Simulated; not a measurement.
**Gd: which structure wins at one pressure**

Which of fcc, bcc, hcp, dhcp has the lowest enthalpy for Gd at one common pressure? The runs shown use PAW.

Computed with an electronic-structure code (DFT, PBEsol, PAW with the program's default frozen-core files, scalar-relativistic, unless a step's input says otherwise).

## 1. Starting point

Symmetry: Fm-3m, No. 225, cubic system. Conventional cell: a = 4.969 Å, b = 4.969 Å, c = 4.969 Å, α = 90.00°, β = 90.00°, γ = 90.00°. Gd (site symmetry m-3m) has 12 Gd at 3.51 Å as nearest neighbours.

Structure file:

```cif
data_structure
_symmetry_space_group_name_H-M 'P 1'
_symmetry_Int_Tables_number 1
_cell_length_a 3.5135
_cell_length_b 3.5135
_cell_length_c 3.5135
_cell_angle_alpha 60.000
_cell_angle_beta 60.000
_cell_angle_gamma 60.000
_cell_volume 30.67
loop_
_atom_site_label
_atom_site_type_symbol
_atom_site_fract_x
_atom_site_fract_y
_atom_site_fract_z
_atom_site_occupancy
Gd1 Gd 0.00000 0.00000 0.00000 1
```

## 2. Cell relaxed at zero pressure, PAW

File input.yaml:

```yaml
crystal:
  lattice:
    - [0.0, 2.4844366472, 2.4844366472]
    - [2.4844366472, 0.0, 2.4844366472]
    - [2.4844366472, 2.4844366472, 0.0]
  atoms:
    - { symbol: Gd, position: [0.0, 0.0, 0.0], spin: 7.0 }
magnetization:
  spin_polarized: true
kpoints:
  mp_grid: { grid: [14, 14, 14] }
scf:
  occupations: { method: fermi_dirac, width: 0.08 }
hamiltonian:
  xc: pbesol
  pseudopotentials: { kind: paw }
output:
  forces: true
  stress: true
relax:
  f_tol: 0.005
  max_steps: 40
  cell: {}
```

Launch:

```sh
dft run input.yaml --threads 2 --pin off --max-ram 7168MiB --backend cpu --events-out ev --progress --plain --runs-dir out
```

Standard output, cut to the lines that bear on the results:

```text
[...]
Pseudopotentials: kind: paw
Pseudopotential: Gd, paw, valence charge 18, recommended cutoff 420 eV (normal)
Functional definition: PBEsol
[...]
Crystal: 1 atoms, lattice volume = 30.670 Å³
Basis set: ecut = 420 eV, 609 PW (Γ), exchange–correlation on 48×48×48 points (8 copies of the dense FFT grid, shifted against one another)
Bands: 17, of which v1, the nominal top of the filled ones, is band 9 counted from 1 (8 counted from 0)
Symmetry: 48 space group operations
Space group: Fm-3m (ITA 225), of the structure as read, at distance tolerance 3.1e-5 Å
Magnetic group: BNS 225.116 (UNI 1618), of the structure as read, at distance tolerance 3.1e-5 Å
k-points: 104 of 2744
[...]
--- Forces (eV/Å), atoms counted from 1 ---
  atom   1  Gd    -0.00000000    -0.00000000     0.00000000
[...]
--- Stress (GPa, compression-positive) ---
       -0.014990      -0.000000      -0.000000
        0.000000      -0.014990      -0.000000
       -0.000000      -0.000000      -0.014990
  P = ⅓ Tr σ = -0.0150 GPa (-0.150 kbar)
--- Relaxed structure (2 steps of the walk, 2 accepted, 1 SCFs on fresh bases) ---
  F+E_penalty+E_count = -9227.95910606 eV   max|allowed force component| = 0.000e0 eV/Å   (the final SCF, on the basis selected at the relaxed cell)
  cell:  # Å, volume = 30.6243 Å³
    - [1.0847569366906627e-35, 2.4832011571528065, 2.4832011571528065]
    - [2.4832011571528065, -1.7704427434611824e-34, 2.4832011571528065]
    - [2.4832011571528065, 2.4832011571528065, -1.687841985896664e-34]
  atoms:
    - { symbol: Gd, position: [0.0, 0.0, 0.0] }
```

It took 7.7 s on 2 threads of Arm Neoverse V2, shared host; peak memory 0.37 GiB.

Relaxation path:

```csv
step,energy from step 1 (eV/cell),largest force component (eV/Å),pressure (GPa),volume (Å³)
1,0.0000,0.0000,-0.07,30.67
2,0.0000,0.0000,-0.01,30.62
3,0.0000,0.0000,-0.01,30.62
```

Step 1 is the start. Step 3 repeats the geometry before on a plane-wave basis chosen anew for that cell, so the energy can jump there without any move; the table keeps such jumps.

| input's cell | before | after | change |
| --- | --- | --- | --- |
| a (Å) | 3.514 | 3.512 | -0.0 % |
| b (Å) | 3.514 | 3.512 | -0.0 % |
| c (Å) | 3.514 | 3.512 | -0.0 % |
| volume (Å³/atom) | 30.67 | 30.62 | -0.1 % |

## 3. Volume scaled by 0.41, to set the pressure, PAW

File input.yaml:

```yaml
crystal:
  lattice:
    - [0.0, 1.8447599192, 1.8447599192]
    - [1.8447599192, 0.0, 1.8447599192]
    - [1.8447599192, 1.8447599192, 0.0]
  atoms:
    - { symbol: Gd, position: [0.0, 0.0, 0.0], spin: 7.0 }
magnetization:
  spin_polarized: true
kpoints:
  mp_grid: { grid: [18, 18, 18] }
scf:
  occupations: { method: fermi_dirac, width: 0.08 }
hamiltonian:
  xc: pbesol
  pseudopotentials: { kind: paw }
output:
  forces: true
  stress: true
  eigenvalues: true
```

Launch:

```sh
dft run input.yaml --threads 2 --pin off --max-ram 7168MiB --backend cpu --events-out ev --progress --plain --runs-dir out
```

Standard output:

```text
Engine: dft
Pseudopotentials: kind: paw
Pseudopotential: Gd, paw, valence charge 18, recommended cutoff 420 eV (normal)
Functional definition: PBEsol
  exchange = pbesol_x
  correlation = pbesol_c
Crystal: 1 atoms, lattice volume = 12.556 Å³
Basis set: ecut = 420 eV, 259 PW (Γ), exchange–correlation on 36×36×36 points (8 copies of the dense FFT grid, shifted against one another)
Bands: 17, of which v1, the nominal top of the filled ones, is band 9 counted from 1 (8 counted from 0)
Symmetry: 48 space group operations
Space group: Fm-3m (ITA 225), of the structure as read, at distance tolerance 2.3e-5 Å
Magnetic group: BNS 225.116 (UNI 1618), of the structure as read, at distance tolerance 2.3e-5 Å
k-points: 195 of 5832
Non-local potential: Gd, projectors of the file, l = 0: 3, l = 1: 2, l = 2: 2, l = 3: 3
PAW form: soft (Blöchl's): semilocal exchange-correlation on the pseudo side does not see the compensation charge
PAW frozen core: Gd, regenerated for the run's functional, and the local potential with it (the file was generated under x = pbe(κ = 0.804, μ = 0.2195149727645171), c = pbe(β = 0.06672455060314922))
PAW one-centre angular grid: Gd, 590 points (default); XC on 64 Gauss nodes
Initial density: superposition of atomic densities (chi_scale 0.1, normalization cell)
Starting moments: Σ|m| = 7 μB on 1 of 1 site
Initial wavefunctions: pseudopotential atomic-orbital guess
Functional: x = pbesol(κ = 0.804, μ = 0.12345679012345678), c = pbesol(β = 0.046)
SCF iter   1: F=—  HF=-9225.486660 eV  |F-HF|=—  |Δ(HF+E_count)|=         —  Δρ=1.32e-1 (↑1.32e-1 ↓7.26e-2)  dr2=3.73e0  dr2_m=1.77e-1  M=6.495 μB ∫|m|=6.495 μB  β_m=0.30  ethr=3.10e-3  ⟨swp⟩=5.1  Hψ=31753  notcnv=0
Mixer restart at iter 1: flushing history
preconditioner: auto → none  [metal: Δε(μ)=0.030 eV  Ē_g=18.946 eV  σ=0.080 eV  W_gap=0.09  n_scr=0 (ndim 8)  ℏωp=44.2 eV  f_vac=0.000  D(μ)=0.74/eV (n_scr^D=8)]
SCF iter   2: F=—  HF=-9224.139607 eV  |F-HF|=—  |Δ(HF+E_count)|=    1.35e0  Δρ=3.31e-2 (↑1.12e-2 ↓3.31e-2)  dr2=1.37e-1  dr2_m=2.76e-2  M=6.645 μB ∫|m|=6.645 μB  β_m=0.31  ethr=3.10e-3  ⟨swp⟩=3.6  Hψ=19391  notcnv=0  defer=433
SCF iter   3: F=—  HF=-9224.043877 eV  |F-HF|=—  |Δ(HF+E_count)|=   9.57e-2  Δρ=2.00e-2 (↑7.97e-3 ↓2.00e-2)  dr2=3.93e-2  dr2_m=1.41e-2  M=6.610 μB ∫|m|=6.611 μB  β_m=0.53  ethr=7.64e-4  ⟨swp⟩=3.1  Hψ=13648  notcnv=0  defer=433
SCF iter   4: F=—  HF=-9224.041762 eV  |F-HF|=—  |Δ(HF+E_count)|=   2.12e-3  Δρ=5.15e-3 (↑4.30e-3 ↓5.15e-3)  dr2=2.46e-3  dr2_m=1.71e-3  M=6.533 μB ∫|m|=6.540 μB  β_m=0.77  ethr=2.18e-4  ⟨swp⟩=3.0  Hψ=14603  notcnv=0  defer=433
SCF iter   5: F=—  HF=-9224.084767 eV  |F-HF|=—  |Δ(HF+E_count)|=   4.30e-2  Δρ=4.28e-3 (↑1.60e-3 ↓4.28e-3)  dr2=1.15e-3  dr2_m=7.19e-4  M=6.492 μB ∫|m|=6.502 μB  β_m=0.88  ethr=1.37e-5  ⟨swp⟩=2.8  Hψ=13694  notcnv=0  defer=433
SCF iter   6: F=—  HF=-9224.106183 eV  |F-HF|=—  |Δ(HF+E_count)|=   2.14e-2  Δρ=1.93e-3 (↑1.93e-3 ↓1.49e-3)  dr2=3.29e-5  dr2_m=3.27e-4  M=6.456 μB ∫|m|=6.468 μB  β_m=0.94  ethr=6.38e-6  ⟨swp⟩=3.1  Hψ=15692  notcnv=0  defer=437
SCF iter   7: F=—  HF=-9224.107796 eV  |F-HF|=—  |Δ(HF+E_count)|=   1.61e-3  Δρ=6.19e-4 (↑4.85e-4 ↓6.19e-4)  dr2=1.23e-6  dr2_m=3.47e-5  M=6.448 μB ∫|m|=6.461 μB  β_m=0.97  ethr=1.83e-7  ⟨swp⟩=2.8  Hψ=12380  notcnv=0  defer=437
SCF iter   8: F=—  HF=-9224.107786 eV  |F-HF|=—  |Δ(HF+E_count)|=   1.01e-5  Δρ=4.37e-4 (↑1.34e-4 ↓4.37e-4)  dr2=2.49e-5  dr2_m=3.22e-6  M=6.443 μB ∫|m|=6.455 μB  β_m=0.88  ethr=6.86e-9  ⟨swp⟩=3.7  Hψ=15852  notcnv=0  defer=437
SCF iter   9: F=—  HF=-9224.107888 eV  |F-HF|=—  |Δ(HF+E_count)|=   1.02e-4  Δρ=5.91e-5 (↑4.35e-5 ↓5.91e-5)  dr2=8.65e-7  dr2_m=1.09e-8  M=6.445 μB ∫|m|=6.458 μB  β_m=0.92  ethr=6.86e-9  ⟨swp⟩=3.7  Hψ=14258  notcnv=0  defer=437
SCF iter  10: F=—  HF=-9224.107891 eV  |F-HF|=—  |Δ(HF+E_count)|=   3.36e-6  Δρ=1.68e-5 (↑5.38e-6 ↓1.68e-5)  dr2=3.88e-8  dr2_m=4.08e-9  M=6.446 μB ∫|m|=6.458 μB  β_m=0.96  ethr=4.81e-9  ⟨swp⟩=2.1  Hψ=10358  notcnv=0  defer=437
SCF iter  11: F=-9224.107892 eV  HF=-9224.107892 eV  |F-HF|=9.82e-11  |Δ(HF+E_count)|=   1.57e-7  Δρ=6.02e-7 (↑4.35e-7 ↓6.02e-7)  dr2=3.48e-12  dr2_m=2.82e-11  M=6.446 μB ∫|m|=6.458 μB  ethr=2.16e-10  ⟨swp⟩=6.8  Hψ=38643  notcnv=0
SCF 1 converged in 11 iterations: F = -9224.107892 eV  dr2 = 3.48e-12
SCF converged after 11 iterations
Magnetization: 6.4460 μB (12.2230 up, 5.7770 down)
Absolute magnetization: 6.4581 μB (∫|ρ↑−ρ↓|, with the PAW one-centre terms)
Spin contamination: 0.0932 ħ² per cell (⟨S²⟩ above its minimum at these occupations)
Per-site moments (μB) at R_I (Å): [(6.379923330687785, 1.0761648550351608)]
Free energy (F): -9224.107892 eV
Harris-Foulkes:  -9224.107892 eV  (|F-HF|=9.82e-11)
Internal energy: -9224.093347 eV  (E = F + TS)
E sigma→0 (E₀):  -9224.100619 eV
Entropy (-TS):   -0.014545 eV (-14.545 meV/atom)
Fermi energy:    33.790408 eV
--- Per-component energies (eV) ---
  E_band       = 365.040344
  E_kinetic    = 434.273953
  E_local      = -942.996931  (includes V_loc(G=0)·N_el)
  E_nonlocal   = 299.607754
  E_hartree    = 476.496908
  E_xc         = -241.904719
  E_vxc        = -266.430425  (∫ρ·V_xc dr)
  E_paw        = -6351.398194  (= ΣΔE_a)
  E_vpaw       = -112.407778  (= ΣTr[D̂ρ^β])
  E_aug_tail   = 0.000000  (compensation charges beyond the density's cutoff)
  E_ewald      = -2898.833289
  E_core_change = 0.661171  (= ΣΔE_core)
  E_smearing   = -0.014545  (= −TS)
  E_closure    = -0.000000  (closes the sum)
  Σ components = -9224.107892   (vs F -9224.107892, Δ=0.00e0)
--- Forces (eV/Å), atoms counted from 1 ---
  atom   1  Gd     0.00000000     0.00000000    -0.00000000
  max |Σ_I F_I| component: 2.22e-31 eV/Å
--- Stress (GPa, compression-positive) ---
      142.517943      -0.000000       0.000000
        0.000000     142.517943      -0.000000
        0.000000       0.000000     142.517943
  P = ⅓ Tr σ = 142.5179 GPa (1425.179 kbar)
--- Band table (eV; the first three rows and the last of 390) ---
  k-point 0 ↑: bands = ["-12.6226", "15.3745", "15.3745", "15.3745", "29.3180", "30.2345", "30.2345", "30.2345", "31.3210", "31.3210", "31.3210", "31.6277", "35.3390", "35.3390", "35.3390", "42.0219", "42.0219"]
  k-point 1 ↑: bands = ["-12.5690", "15.0170", "15.3363", "15.3363", "29.3048", "30.2178", "30.2464", "30.2464", "31.2551", "31.2551", "31.3221", "31.9382", "35.3158", "35.5222", "35.5222", "41.8409", "41.8409"]
  k-point 2 ↑: bands = ["-12.4116", "14.0572", "15.2280", "15.2280", "29.2796", "30.1719", "30.2815", "30.2815", "31.0998", "31.0998", "31.3254", "32.5787", "35.4590", "35.9712", "35.9712", "41.4467", "41.4467"]
  k-point 194 ↓: bands = ["-6.8028", "10.6621", "11.4906", "13.3846", "31.8533", "33.5173", "34.3768", "34.4948", "35.5220", "35.5601", "35.8267", "36.1524", "37.3441", "39.3752", "41.9529", "51.4995", "57.1727"]
```

It took 5.6 s on 2 threads of Arm Neoverse V2, shared host; peak memory 0.38 GiB.

Result: pressure 142.52 GPa; no gap; spin moments Gd 6.38 μB.

## 4. Fcc relaxed under pressure, PAW

input.yaml: that of step 3 with these lines changed.

```diff
@@ -20 +20,5 @@
   eigenvalues: true
+relax:
+  f_tol: 0.005
+  max_steps: 40
+  cell: { p_target: 140.0, stress_tol: 0.07 }
```

Launch:

```sh
dft run input.yaml --threads 2 --pin off --max-ram 7168MiB --backend cpu --events-out ev --progress --plain --runs-dir out
```

Standard output, cut to the lines that bear on the results:

```text
[...]
Pseudopotentials: kind: paw
Pseudopotential: Gd, paw, valence charge 18, recommended cutoff 420 eV (normal)
Functional definition: PBEsol
[...]
Crystal: 1 atoms, lattice volume = 12.556 Å³
Basis set: ecut = 420 eV, 259 PW (Γ), exchange–correlation on 36×36×36 points (8 copies of the dense FFT grid, shifted against one another)
Bands: 17, of which v1, the nominal top of the filled ones, is band 9 counted from 1 (8 counted from 0)
[...]
relax step   2: F+E_penalty+E_count = -9224.23047799 eV  Δ(F+E_penalty+E_count) = -1.226e-1 eV  max|allowed force component| = 0.000e0 eV/Å  Δτ_max = 0.0000 Å  P = +137.086 GPa  Ω = 12.697 Å³  energy of the carried Pulay correction = -1.142e-4 eV  (8 SCF iters, dr2 threshold 1.00e-7 eV, [...]
SCF iter   4: F=—  HF=-9224.164896 eV  |F-HF|=—  |Δ(HF+E_count)|=   1.11e-4  Δρ=2.19e-4 (↑1.52e-4 ↓2.19e-4)  dr2=6.07e-6  dr2_m=1.73e-6  M=6.455 μB ∫|m|=6.466 μB  β_m=0.77  ethr=7.76e-9  ⟨swp⟩=3.1  Hψ=12655  notcnv=0
```

## 5. The log goes on: fcc relaxed under pressure, PAW files

Output, continued:

```text
SCF iter   5: F=—  HF=-9224.164967 eV  |F-HF|=—  |Δ(HF+E_count)|=   7.08e-5  Δρ=1.40e-4 (↑1.40e-4 ↓2.60e-5)  dr2=1.73e-6  dr2_m=5.93e-7  M=6.452 μB ∫|m|=6.464 μB  β_m=0.87  ethr=7.76e-9  ⟨swp⟩=3.4  Hψ=13000  notcnv=0
SCF iter   6: F=—  HF=-9224.164968 eV  |F-HF|=—  |Δ(HF+E_count)|=   6.26e-7  Δρ=3.74e-5 (↑1.97e-5 ↓3.74e-5)  dr2=2.35e-8  dr2_m=8.55e-8  M=6.452 μB ∫|m|=6.464 μB  β_m=0.93  ethr=7.76e-9  ⟨swp⟩=2.6  Hψ=10352  notcnv=0
SCF iter   7: F=—  HF=-9224.164969 eV  |F-HF|=—  |Δ(HF+E_count)|=   1.19e-6  Δρ=9.66e-6 (↑2.06e-6 ↓9.66e-6)  dr2=5.12e-9  dr2_m=3.66e-9  M=6.452 μB ∫|m|=6.464 μB  β_m=0.93  ethr=1.30e-10  ⟨swp⟩=2.9  Hψ=12211  notcnv=0
SCF iter   8: F=—  HF=-9224.164969 eV  |F-HF|=—  |Δ(HF+E_count)|=   5.08e-8  Δρ=1.13e-6 (↑1.13e-6 ↓1.08e-6)  dr2=3.54e-10  dr2_m=2.52e-11  M=6.452 μB ∫|m|=6.464 μB  β_m=0.96  ethr=2.84e-11  ⟨swp⟩=2.8  Hψ=12102  notcnv=0
SCF iter   9: F=—  HF=-9224.164969 eV  |F-HF|=—  |Δ(HF+E_count)|=  4.95e-10  Δρ=1.04e-7 (↑6.46e-8 ↓1.04e-7)  dr2=8.04e-13  dr2_m=5.19e-13  M=6.452 μB ∫|m|=6.464 μB  β_m=0.98  ethr=1.97e-12  ⟨swp⟩=2.3  Hψ=11019  notcnv=0
SCF iter  10: F=-9224.164969 eV  HF=-9224.164969 eV  |F-HF|=7.28e-12  |Δ(HF+E_count)|=  7.28e-12  Δρ=1.42e-7 (↑4.00e-8 ↓1.42e-7)  dr2=2.68e-12  dr2_m=3.23e-13  M=6.452 μB ∫|m|=6.464 μB  ethr=1.00e-12  ⟨swp⟩=4.7  Hψ=27490  notcnv=0
SCF 3 converged in 10 iterations: F = -9224.164969 eV  dr2 = 2.68e-12
relax step   3: F+E_penalty+E_count = -9224.16496890 eV  Δ(F+E_penalty+E_count) = -5.708e-2 eV  max|allowed force component| = 0.000e0 eV/Å  Δτ_max = 0.0000 Å  P = +139.984 GPa  Ω = 12.621 Å³  energy of the carried Pulay correction = -5.276e-5 eV  (10 SCF iters, accepted)
Initial wavefunctions: pseudopotential atomic-orbital guess (no wavefunctions were taken with the density)
iter 1 solved again at ethr=6.37e-9 eV; its pass at ethr=3.10e-3 eV (dr2=1.15e-6 eV) is discarded
SCF iter   1: F=—  HF=-9224.165020 eV  |F-HF|=—  |Δ(HF+E_count)|=         —  Δρ=7.21e-6 (↑2.78e-6 ↓7.21e-6)  dr2=1.18e-9  dr2_m=2.32e-9  M=6.452 μB ∫|m|=6.464 μB  β_m=0.65  ethr=6.37e-9  ⟨swp⟩=5.2  Hψ=60782  notcnv=0
preconditioner: auto → none  [metal: Δε(μ)=0.008 eV  Ē_g=17.606 eV  σ=0.080 eV  W_gap=0.03  n_scr=0 (ndim 8)  ℏωp=43.0 eV  f_vac=0.000  D(μ)=0.66/eV (n_scr^D=8)]
SCF iter   2: F=—  HF=-9224.165019 eV  |F-HF|=—  |Δ(HF+E_count)|=   9.00e-7  Δρ=2.61e-6 (↑1.14e-6 ↓2.61e-6)  dr2=6.83e-11  dr2_m=3.58e-10  M=6.452 μB ∫|m|=6.464 μB  β_m=0.63  ethr=6.57e-12  ⟨swp⟩=2.9  Hψ=11870  notcnv=0
SCF iter   3: F=—  HF=-9224.165019 eV  |F-HF|=—  |Δ(HF+E_count)|=  4.66e-10  Δρ=4.82e-7 (↑4.82e-7 ↓3.74e-7)  dr2=2.91e-12  dr2_m=2.00e-11  M=6.452 μB ∫|m|=6.464 μB  β_m=0.75  ethr=1.00e-12  ⟨swp⟩=2.0  Hψ=10145  notcnv=0
SCF iter   4: F=—  HF=-9224.165019 eV  |F-HF|=—  |Δ(HF+E_count)|=  2.55e-11  Δρ=3.78e-7 (↑1.75e-7 ↓3.78e-7)  dr2=2.61e-11  dr2_m=1.67e-12  M=6.452 μB ∫|m|=6.464 μB  β_m=0.76  ethr=1.00e-12  ⟨swp⟩=2.0  Hψ=8321  notcnv=0
SCF iter   5: F=—  HF=-9224.165019 eV  |F-HF|=—  |Δ(HF+E_count)|=  4.91e-11  Δρ=1.18e-7 (↑9.42e-8 ↓1.18e-7)  dr2=4.18e-13  dr2_m=8.85e-13  M=6.452 μB ∫|m|=6.464 μB  β_m=0.88  ethr=1.00e-12  ⟨swp⟩=2.3  Hψ=9443  notcnv=0
SCF iter   6: F=-9224.165019 eV  HF=-9224.165019 eV  |F-HF|=0.00e0  |Δ(HF+E_count)|=  1.27e-11  Δρ=8.19e-8 (↑2.88e-8 ↓8.19e-8)  dr2=1.18e-12  dr2_m=1.18e-13  M=6.452 μB ∫|m|=6.464 μB  ethr=1.00e-12  ⟨swp⟩=5.4  Hψ=29249  notcnv=0
SCF 4 converged in 6 iterations: F = -9224.165019 eV  dr2 = 1.18e-12
relax step   4: F+E_penalty+E_count = -9224.16501922 eV  Δ(F+E_penalty+E_count) = -5.033e-5 eV  max|allowed force component| = 0.000e0 eV/Å  Δτ_max = 0.0000 Å  P = +139.986 GPa  Ω = 12.621 Å³  stress off target by 1.44e-2 GPa  SCF on the basis re-selected at this cell (its energy is not comparable with the rows above)  (6 SCF iters)
basis re-selected at this cell: Δ(F+E_penalty+E_count) = -5.033e-5 eV, ΔP = +0.001 GPa vs the last step (what re-selecting the basis moved, of the pressure what is left beyond the Pulay correction that the steps carried, after the strain that the cell walked since its last selection, with what the two solves' SCF thresholds leave and, on support functions, any second-order correction that the steps lacked; it is no measure of the basis error at this ecutwfc). This SCF's stress stands 1.44e-2 GPa from its target on what of the cell is left free (relax.cell.stress_tol is 7.00e-2 GPa) and its largest allowed force component is 0.00e0 eV/Å (relax.f_tol is 5.00e-3 eV/Å): within both
SCF converged after 6 iterations
Magnetization: 6.4519 μB (12.2260 up, 5.7740 down)
Absolute magnetization: 6.4638 μB (∫|ρ↑−ρ↓|, with the PAW one-centre terms)
Spin contamination: 0.0937 ħ² per cell (⟨S²⟩ above its minimum at these occupations)
Per-site moments (μB) at R_I (Å): [(6.386225236768748, 1.078013114209368)]
Free energy (F): -9224.165019 eV
Harris-Foulkes:  -9224.165019 eV  (|F-HF|=0.00e0)
Internal energy: -9224.150488 eV  (E = F + TS)
E sigma→0 (E₀):  -9224.157754 eV
Entropy (-TS):   -0.014531 eV (-14.531 meV/atom)
Fermi energy:    33.614203 eV
--- Per-component energies (eV) ---
  E_band       = 362.059445
  E_kinetic    = 433.953434
  E_local      = -949.778757  (includes V_loc(G=0)·N_el)
  E_nonlocal   = 299.548465
  E_hartree    = 478.486799
  E_xc         = -241.811478
  E_vxc        = -266.305439  (∫ρ·V_xc dr)
  E_paw        = -6351.346899  (= ΣΔE_a)
  E_vpaw       = -112.331905  (= ΣTr[D̂ρ^β])
  E_aug_tail   = 0.000000  (compensation charges beyond the density's cutoff)
  E_ewald      = -2893.863224
  E_core_change = 0.661171  (= ΣΔE_core)
  E_smearing   = -0.014531  (= −TS)
  E_closure    = 0.000000  (closes the sum)
  Σ components = -9224.165019   (vs F -9224.165019, Δ=0.00e0)
--- Forces (eV/Å), atoms counted from 1 ---
  atom   1  Gd     0.00000000     0.00000000     0.00000000
  max |Σ_I F_I| component: 6.57e-32 eV/Å
--- Stress (GPa, compression-positive) ---
      139.985599      -0.000000      -0.000000
       -0.000000     139.985599      -0.000000
       -0.000000      -0.000000     139.985599
  P = ⅓ Tr σ = 139.9856 GPa (1399.856 kbar)
--- Band table (eV; the first three rows and the last of 390) ---
  k-point 0 ↑: bands = ["-12.7555", "15.1710", "15.1710", "15.1710", "29.1589", "30.0637", "30.0637", "30.0637", "31.1381", "31.1381", "31.1381", "31.3981", "35.1713", "35.1713", "35.1713", "41.8169", "41.8169"]
  k-point 1 ↑: bands = ["-12.7025", "14.8175", "15.1333", "15.1333", "29.1460", "30.0473", "30.0756", "30.0756", "31.0733", "31.0733", "31.1392", "31.7070", "35.1456", "35.3527", "35.3527", "41.6371", "41.6371"]
  k-point 2 ↑: bands = ["-12.5471", "13.8681", "15.0263", "15.0263", "29.1214", "30.0020", "30.1106", "30.1106", "30.9200", "30.9200", "31.1425", "32.3515", "35.2752", "35.7979", "35.7979", "41.2453", "41.2453"]
  k-point 194 ↓: bands = ["-6.9776", "10.5308", "11.3525", "13.2320", "31.6843", "33.3564", "34.2132", "34.3278", "35.3480", "35.3858", "35.6512", "35.9734", "37.1489", "39.1646", "41.7456", "51.2417", "56.8861"]
--- Relaxed structure (3 steps of the walk, 2 accepted, 1 SCFs on fresh bases) ---
  F+E_penalty+E_count = -9224.16501922 eV   max|allowed force component| = 0.000e0 eV/Å   (the final SCF, on the basis selected at the relaxed cell)
  cell:  # Å, volume = 12.6208 Å³
    - [-2.038148813158236e-34, 1.8479282018556904, 1.8479282018556904]
    - [1.8479282018556904, -5.222756333717981e-34, 1.8479282018556904]
    - [1.8479282018556904, 1.8479282018556904, 8.916901057567283e-35]
  atoms:
    - { symbol: Gd, position: [0.0, 0.0, 0.0] }
```

Wall time 15 s (2 threads of Arm Neoverse V2, shared host); peak memory 0.36 GiB.

Relaxation path:

```csv
step,energy from step 1 (eV/cell),largest force component (eV/Å),pressure (GPa),volume (Å³)
1,0.0000,0.0000,142.52,12.56
2x,-0.1226,0.0000,137.09,12.70
3,-0.0571,0.0000,139.98,12.62
4,-0.0571,0.0000,139.99,12.62
```

Step 1 is the start. Step 4 repeats the geometry before on a plane-wave basis chosen anew for that cell, so the energy can jump there without any move; the table keeps such jumps. 1 step was tried and not accepted (marked x).

| input's cell | before | after | change |
| --- | --- | --- | --- |
| a (Å) | 2.609 | 2.613 | +0.2 % |
| b (Å) | 2.609 | 2.613 | +0.2 % |
| c (Å) | 2.609 | 2.613 | +0.2 % |
| volume (Å³/atom) | 12.56 | 12.62 | +0.5 % |

This run gives: pressure 139.99 GPa; no gap; spin moments Gd 6.39 μB.

(Part 1 of 4 ends here.)
